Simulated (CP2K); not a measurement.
**GFN2-xTB run of CH3FIn (SMILES [CH3][In][F])**

What is the energy difference between two shapes of CH3FIn at GFN2-xTB? 

Program for the calculation: CP2K 2026.2.

2 further runs of the same task are left out: 2 set aside as unsound or not needed.

### 1 Starting point

CH3FIn: 6 atoms, total charge 0, spin state doublet. As SMILES, `[CH3][In][F]`. Geometry: a GFN2-xTB relaxation, a rough one for these elements and not checked as a minimum.

Bond lengths: C1–In2 2.490 Å, In2–F3 2.054 Å, C1–H4 1.080 Å, C1–H5 1.079 Å, C1–H6 1.080 Å. Angles: C1–In2–F3 105.6°, In2–C1–H4 104.3°, In2–C1–H5 100.9°, In2–C1–H6 107.1°, H4–C1–H5 113.9°, H4–C1–H6 114.3°, H5–C1–H6 114.6°.

### 2 Energy and forces at GFN2-xTB

qs.inp

```
&GLOBAL
    PROJECT qs
    RUN_TYPE ENERGY_FORCE
    PRINT_LEVEL MEDIUM
&END GLOBAL
&FORCE_EVAL
    METHOD Quickstep
    &DFT
        MULTIPLICITY 2
        UKS T
        ! Quickstep
        &QS
            METHOD XTB
            EPS_DEFAULT 1.0E-10
            &XTB
                GFN_TYPE TBLITE
                &TBLITE
                    METHOD GFN2
                &END TBLITE
                CHECK_ATOMIC_CHARGES F
            &END XTB
        &END QS
        ! cluster boundary conditions
        &POISSON
            PERIODIC NONE
            POISSON_SOLVER ANALYTIC
        &END POISSON
        &SCF
            SCF_GUESS ATOMIC
            EPS_SCF 1.0E-06
            MAX_SCF 150
            ADDED_MOS 4
            &DIAGONALIZATION
                ALGORITHM STANDARD
            &END DIAGONALIZATION
            &MIXING
                METHOD DIRECT_P_MIXING
                ALPHA 0.4
            &END MIXING
        &END SCF
        ! extra output
        &PRINT
            &MOMENTS
                PERIODIC F
                REFERENCE COM
                MAX_MOMENT 1
            &END MOMENTS
            &MO ON
                ENERGIES T
                OCCUPATION_NUMBERS T
                NDIGITS 6
                &EACH
                    QS_SCF 0
                &END EACH
                ADD_LAST NUMERIC
            &END MO
            &HIRSHFELD OFF
            &END HIRSHFELD
        &END PRINT
    &END DFT
    &SUBSYS
        &CELL
            ABC 18.3 20.1 17.7
            PERIODIC NONE
        &END CELL
        &COORD
            SCALED T
            C    0.48888033   0.56124801   0.47787486
            In   0.56318251   0.45889776   0.45857994
            F    0.53953497   0.39829776   0.54877147
            H    0.43681749   0.54975299   0.45225282
            H    0.48729508   0.56362761   0.53877938
            H    0.51791585   0.60170224   0.45122853
        &END COORD
    &END SUBSYS
    ! extra output
    &PRINT
        &FORCES ON
        &END FORCES
    &END PRINT
&END FORCE_EVAL
```

On the command line:

```sh
$ OMP_NUM_THREADS=1 cp2k.psmp qs.inp > qs.out
```

What it wrote:

```text
CP2K| version string:                                       CP2K version 2026.2
[...]
 GLOBAL| Method name                                                        CP2K
[...]
 GLOBAL| Run type                                                   ENERGY_FORCE
[...]
                             - Atoms:                                          6
[...]
                             - Spherical basis functions:                     20
[...]
 Number of electrons:                                                          9
[...]
  *** SCF run converged in    17 steps ***
[...]
  Fermi energy:                                                -0.35824543893507
[...]
 TB_DIPOLE| Moment [Debye]          0.33467995       3.37031026      -3.12381230
 TB_DIPOLE| Derivative [a.u.]       0.00000000       0.00000000       0.00000000
[...]
 ENERGY| Total FORCE_EVAL ( QS ) energy [hartree]             -9.649201506847588
 FORCES| Atomic forces [hartree/bohr]
 FORCES|   Atom     x               y               z               |f|
 FORCES|      1 -3.06512912E-03  4.39194336E-03  1.02878841E-03   5.45367661E-03
 FORCES|      2  1.60276064E-03 -2.65938028E-03 -3.62894296E-04   3.12615377E-03
 FORCES|      3 -2.17013622E-05  4.31476608E-04 -2.01610295E-04   4.76749120E-04
 FORCES|      4  3.08468096E-04 -8.26005077E-04 -3.20841968E-04   9.38283817E-04
 FORCES|      5  4.84903424E-04 -7.62762241E-04  1.18974782E-04   9.11642784E-04
 FORCES|      6  6.90698327E-04 -5.75272368E-04 -2.62416639E-04   9.36410684E-04
 FORCES| Sum     7.43762690E-17  8.56519716E-18  2.42861287E-17
 FORCES| Total atomic force                                       7.87083734E-17
[...]
```

It took 0.9 s on 1 thread of Intel Xeon 6975P-C (Granite Rapids), shared host; peak memory 0.19 GiB.

### 3 The distorted shape at the same level

mol.inp

```
&global
    project mol
    run_type ENERGY_FORCE
    print_level MEDIUM
&end global
&force_eval
    method Quickstep
    &dft
        multiplicity 2
        spin_polarized T
        &qs
            method XTB
            eps_default 1.0E-10
            &xtb
                gfn_type TBLITE
                &tblite
                    method GFN2
                &end tblite
                check_atomic_charges F
            &end xtb
        &end qs
        &poisson
            periodic NONE
            poisson_solver ANALYTIC
        &end poisson
        &scf
            scf_guess ATOMIC
            eps_scf 1.0E-06
            max_scf 150
            added_mos 4
            &diagonalization
                algorithm STANDARD
            &end diagonalization
            &mixing
                method DIRECT_P_MIXING
                alpha 0.4
            &end mixing
        &end scf
        &print
            &moments
                periodic F
                reference COM
                max_moment 1
            &end moments
            &mo ON
                energies T
                occupation_numbers T
                ndigits 6
                &each
                    qs_scf 0
                &end each
                add_last NUMERIC
            &end mo
            &hirshfeld OFF
            &end hirshfeld
        &end print
    &end dft
    &subsys
        &cell
            abc 18.3 20.1 17.6
            periodic NONE
        &end cell
        &coord
            SCALED T
            C    0.48315301   0.56323560   0.48108764
            In   0.56149038   0.46208122   0.46087912
            F    0.53824530   0.39916525   0.54605935
            H    0.43850962   0.54767759   0.45667991
            H    0.48666760   0.56214450   0.54506713
            H    0.51518033   0.60083475   0.45394065
        &end coord
    &end subsys
    &print
        &forces ON
        &end forces
    &end print
&end force_eval
```

On the command line:

```sh
$ OMP_NUM_THREADS=1 cp2k.psmp mol.inp > mol.out
```

What it wrote:

```text
CP2K| version string:                                       CP2K version 2026.2
[...]
 GLOBAL| Method name                                                        CP2K
[...]
 GLOBAL| Run type                                                   ENERGY_FORCE
[...]
                             - Atoms:                                          6
[...]
                             - Spherical basis functions:                     20
[...]
 Number of electrons:                                                          9
[...]
  *** SCF run converged in    15 steps ***
[...]
  Fermi energy:                                                -0.35306734245786
[...]
 TB_DIPOLE| Moment [Debye]          0.29107128       3.44549903      -2.93638149
 TB_DIPOLE| Derivative [a.u.]       0.00000000       0.00000000       0.00000000
[...]
 ENERGY| Total FORCE_EVAL ( QS ) energy [hartree]             -9.639026586250644
 FORCES| Atomic forces [hartree/bohr]
 FORCES|   Atom     x               y               z               |f|
 FORCES|      1  7.75810365E-02  2.26170381E-02  6.71996410E-02   1.05100616E-01
 FORCES|      2  5.14423227E-03 -1.44384515E-03 -5.55420727E-03   7.70694705E-03
 FORCES|      3 -1.57855269E-03 -2.89842020E-03  4.30261340E-03   5.42265160E-03
 FORCES|      4 -7.83857180E-02 -2.65930975E-02 -3.78627696E-02   9.10225408E-02
 FORCES|      5 -4.23536330E-03  2.19080589E-03 -2.62880971E-02   2.67170729E-02
 FORCES|      6  1.47436523E-03  6.12751882E-03 -1.79718043E-03   6.55363237E-03
 FORCES| Sum     5.72458747E-17 -6.85215773E-17  5.63785130E-17
 FORCES| Total atomic force                                       1.05597507E-16
[...]
```

Run time: 0.89 s. Hardware: 1 thread of Intel Xeon 6975P-C (Granite Rapids), shared host; peak memory 0.19 GiB.

### 4 What came out

Level: GFN2-xTB.

| quantity | value |
| --- | --- |
| first shape: total energy | -9.64920 Eh |
| first shape: dipole moment (from atomic charges alone) | 4.61 D |
| first shape: HOMO energy (highest over α and β) | -10.10 eV |
| first shape: LUMO energy (lowest over α and β) | -9.40 eV |
| first shape: largest force on an atom | 0.280 eV/Å |
| distorted shape: total energy | -9.63903 Eh |
| distorted shape: dipole moment (from atomic charges alone) | 4.54 D |
| distorted shape: HOMO energy (highest over α and β) | -10.00 eV |
| distorted shape: LUMO energy (lowest over α and β) | -9.22 eV |
| distorted shape: largest force on an atom | 5.404 eV/Å |
| energy change with the atoms displaced | 0.277 eV |

**Reading.** With the atoms displaced the energy rises by 0.28 eV (6.4 kcal/mol). The first shape isn't relaxed at this level, so the change isn't measured from a minimum. The largest force (first shape) is 0.28 eV/Å: the shape isn't a stationary point for this species at this level. The dipole (first shape) comes from point charges on the atoms alone, without atomic dipoles, so it is partial. The dipole (distorted shape) comes from point charges on the atoms alone, without atomic dipoles, so it is partial.
